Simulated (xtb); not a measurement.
**doublet C2H5ClInN+ at 3 levels**

Wanted: a comparison of 3 runs (GFN2-xTB, GFN0-xTB, GFN1-xTB) of doublet C2H5ClInN+. 

Program for the calculation: xtb 6.7.1.

17 further runs of the same task are left out: 17 set aside as unsound or not needed.

## 1. Starting point

C2H5ClInN+: 10 atoms, total charge +1, spin state doublet. As SMILES of the parent species, `C=[N][In]([CH3])[Cl]`. The shape comes from GFN2-xTB, which is rough for such elements, and wasn't checked as a minimum. This is one conformer, not always the lowest. That shape belongs to the parent species and isn't relaxed for this state.

Bond lengths: C1–N2 1.245 Å, N2–In3 2.175 Å, In3–C4 2.256 Å, In3–Cl5 2.339 Å, C1–H6 1.101 Å, C1–H7 1.092 Å, C4–H8 1.087 Å, C4–H9 1.085 Å, C4–H10 1.087 Å. Some angles: C1–N2–In3 117.3°, N2–In3–C4 130.9°, N2–In3–Cl5 109.7°, C4–In3–Cl5 119.4°, N2–C1–H6 125.8°, N2–C1–H7 119.0°, In3–C4–H8 108.2°, In3–C4–H9 110.3°, In3–C4–H10 106.2°, H6–C1–H7 115.2°.

## 2. Energy and forces at GFN2-xTB (run 1)

detailed.inp

```
$chrg 1
$spin 1
$end
```

coord

```
$coord angs
    -0.9945800     2.1200400     1.2922500  C
    -0.9326000     0.8763000     1.2898700  N
     0.2061800    -0.0641800    -0.3071100  In
     0.6259800    -2.2377900    -0.7397800  C
     1.0889600     1.5793900    -1.7179900  Cl
    -0.5241100     2.7893000     0.5561400  H
    -1.5579400     2.6207900     2.0830100  H
    -0.1017000    -2.5861300    -1.4686700  H
     0.5626600    -2.8217200     0.1728800  H
     1.6271500    -2.2760000    -1.1605900  H
$end
```

Launch:

```bash
$ xtb --gfn 2 --input detailed.inp --grad --json -- coord > xtb.out 2> xtb.err
```

The program printed:

```text
* xtb version 6.7.1
[...]
          :  # basis functions                  37          :
[...]
          :  # electrons                        27          :
[...]
          :  Hamiltonian                  GFN2-xTB          :
[...]
          :  net charge                          1          :
          :  unpaired electrons                  1          :
[...]
   *** convergence criteria satisfied after 32 iterations ***
[...]
         ::                     SUMMARY                     ::
         :::::::::::::::::::::::::::::::::::::::::::::::::::::
         :: total energy             -15.031124782983 Eh    ::
         :: gradient norm              0.055591248152 Eh/a0 ::
         :: HOMO-LUMO gap              2.965417460128 eV    ::
         ::.................................................::
         :: SCC energy               -15.171919180822 Eh    ::
         :: -> isotropic ES            0.104737263571 Eh    ::
         :: -> anisotropic ES         -0.021362572788 Eh    ::
         :: -> anisotropic XC          0.012105307854 Eh    ::
         :: -> dispersion             -0.004910158487 Eh    ::
         :: repulsion energy           0.140794397839 Eh    ::
         :: add. restraining           0.000000000000 Eh    ::
         :: total charge               1.000000000001 e     ::
         :::::::::::::::::::::::::::::::::::::::::::::::::::::
[...]
        14        1.0425           -0.5843515             -15.9010 (HOMO)
        15                         -0.4753744             -12.9356 (LUMO)
[...]
     #   Z          covCN         q      C6AA      α(0)
     1   6 C        2.896     0.054    26.787     8.486
     2   7 N        1.695    -0.053    22.880     7.070
     3  49 In       2.548     0.311   271.784    31.333
     4   6 C        3.613    -0.118    23.323     6.971
     5  17 Cl       0.785    -0.057   100.800    15.358
     6   1 H        0.923     0.204     1.081     1.626
     7   1 H        0.924     0.200     1.099     1.640
     8   1 H        0.925     0.151     1.383     1.839
     9   1 H        0.925     0.156     1.355     1.820
    10   1 H        0.926     0.154     1.364     1.827
[...]
molecular dipole:
                 x           y           z       tot (Debye)
 q only:       -0.324       0.252       0.466
   full:       -0.197       0.668       0.236       1.868
molecular quadrupole (traceless):
[...]
          | TOTAL ENERGY              -15.031124782983 Eh   |
          | GRADIENT NORM               0.055591248152 Eh/α |
          | HOMO-LUMO GAP               2.965417460128 eV   |
           -------------------------------------------------
[...]
```

Standard error:

```text
normal termination of xtb
```

It took 0.058 s on 1 thread of Intel Xeon Platinum 8375C at 2.90GHz (Ice Lake), shared host.

## 3. Energy and gradient at GFN0-xTB (run 2)

coord is that of step 2.

Launch:

```bash
$ xtb --chrg 1 -u 1 --grad --gfn0 --parallel 1 -- coord > run.log 2> xtb.err
```

The program printed:

```text
* xtb version 6.7.1
[...]
[WARNING] Please study the warnings concerning your input carefully
-1- prog_main_parseArguments: The use of '--gfn0' is discouraged, please use '--gfn 0' next time
########################################################################
[...]
          :  # basis functions                  42          :
[...]
          :  # electrons                        27          :
[...]
 Zeroth order Hamiltonian       ...        0 min,  0.001 sec ( 10.656%)
[...]
         ::                     SUMMARY                     ::
         :::::::::::::::::::::::::::::::::::::::::::::::::::::
         :: total energy             -13.747060867334 Eh    ::
         :: gradient norm              0.035077494642 Eh/a0 ::
         :: HOMO-LUMO gap              2.517805387558 eV    ::
         ::.................................................::
         :: H0 energy                -15.169533984262 Eh    ::
         :: repulsion energy           0.148665882241 Eh    ::
         :: electrostat energy         1.285982688683 Eh    ::
         :: -> Gsolv                   0.000000000000 Eh    ::
         ::    -> Gsasa                0.000000000000 Eh    ::
         ::    -> Gshift               0.000000000000 Eh    ::
         :: dispersion energy         -0.002112379013 Eh    ::
         :: short-range corr.         -0.010063074983 Eh    ::
         :: add. restraining           0.000000000000 Eh    ::
         :: total charge               1.000000000000 e     ::
         :::::::::::::::::::::::::::::::::::::::::::::::::::::
[...]
        14        1.0000           -0.4100156             -11.1571 (HOMO)
        15                         -0.3174880              -8.6393 (LUMO)
[...]
     #   Z          covCN         q      C6AA      α(0)
     1   6 C        2.896     0.253    24.024     8.011
     2   7 N        1.695    -0.472    33.123     8.536
     3  49 In       2.548     0.545   271.992    31.216
     4   6 C        3.613    -0.513    36.911     8.860
     5  17 Cl       0.785    -0.048    98.614    15.179
     6   1 H        0.923     0.154     1.365     1.827
     7   1 H        0.924     0.206     1.067     1.616
     8   1 H        0.925     0.290     0.738     1.344
     9   1 H        0.925     0.298     0.713     1.320
    10   1 H        0.926     0.286     0.750     1.355
[...]
          | TOTAL ENERGY              -13.747060867334 Eh   |
          | GRADIENT NORM               0.035077494642 Eh/α |
          | HOMO-LUMO GAP               2.517805387558 eV   |
           -------------------------------------------------
[...]
```

Standard error:

```text
normal termination of xtb
```

Run time: 0.078 s. Hardware: 1 thread of Intel Xeon Platinum 8375C at 2.90GHz (Ice Lake), shared host.

## 4. Energy and forces at GFN1-xTB (run 3)

detailed.inp is that of step 2.

mol.xyz

```xyz
10
C2H5ClInN
C     -0.99458000     2.12004000     1.29225000
N     -0.93260000     0.87630000     1.28987000
In     0.20618000    -0.06418000    -0.30711000
C      0.62598000    -2.23779000    -0.73978000
Cl     1.08896000     1.57939000    -1.71799000
H     -0.52411000     2.78930000     0.55614000
H     -1.55794000     2.62079000     2.08301000
H     -0.10170000    -2.58613000    -1.46867000
H      0.56266000    -2.82172000     0.17288000
H      1.62715000    -2.27600000    -1.16059000
```

Launch:

```bash
$ xtb mol.xyz --grad -I detailed.inp --gfn 1 | tee mol.out
```

The program printed:

```text
* xtb version 6.7.1
[...]
          :  # basis functions                  42          :
[...]
          :  # electrons                        27          :
[...]
          :  Hamiltonian                  GFN1-xTB          :
[...]
          :  net charge                          1          :
          :  unpaired electrons                  1          :
[...]
   *** convergence criteria satisfied after 14 iterations ***
[...]
         ::                     SUMMARY                     ::
         :::::::::::::::::::::::::::::::::::::::::::::::::::::
         :: total energy             -15.380423195280 Eh    ::
         :: gradient norm              0.038006153063 Eh/a0 ::
         :: HOMO-LUMO gap              3.135373503998 eV    ::
         ::.................................................::
         :: SCC energy               -15.520108602672 Eh    ::
         :: -> electrostatic           0.096527815525 Eh    ::
         :: repulsion energy           0.142958124561 Eh    ::
         :: dispersion energy         -0.003272717169 Eh    ::
         :: halogen bond corr.         0.000000000000 Eh    ::
         :: add. restraining           0.000000000000 Eh    ::
         :: total charge               1.000000000009 e     ::
         :::::::::::::::::::::::::::::::::::::::::::::::::::::
[...]
        14        1.0005           -0.5863129             -15.9544 (HOMO)
        15                         -0.4710900             -12.8190 (LUMO)
[...]
          | TOTAL ENERGY              -15.380423195280 Eh   |
          | GRADIENT NORM               0.038006153063 Eh/α |
          | HOMO-LUMO GAP               3.135373503998 eV   |
           -------------------------------------------------
[...]
```

Standard error:

```text
normal termination of xtb
```

Run time: 0.069 s. Hardware: 1 thread of Intel Xeon Platinum 8375C at 2.90GHz (Ice Lake), shared host.

## 5. The series

| run | level | energy (Eh) | HOMO energy (eV) | LUMO energy (eV) | dispersion energy (kJ/mol) | wall time |
| --- | --- | --- | --- | --- | --- | --- |
| 1 | GFN2-xTB | -15.031125 | -15.90 | -12.94 | -12.89 | 0.058 s |
| 2 | GFN0-xTB | -13.747061 | -11.16 | -8.64 | -5.55 | 0.078 s |
| 3 | GFN1-xTB | -15.380423 | -15.95 | -12.82 | -8.59 | 0.069 s |

## 6. Summary of results

| quantity | value |
| --- | --- |
| run 3: total energy | -15.38042 Eh |
| run 3: HOMO energy (partly filled) | -15.95 eV |
| run 3: LUMO energy | -12.82 eV |
| run 3: dispersion energy | -8.59 kJ/mol |
| run 3: largest force on an atom | 1.383 eV/Å |

**Reading.** Force-field and semi-empirical energies have zeros of their own, so their totals don't compare. All runs together took 0.21 s, the longest 0.078 s.
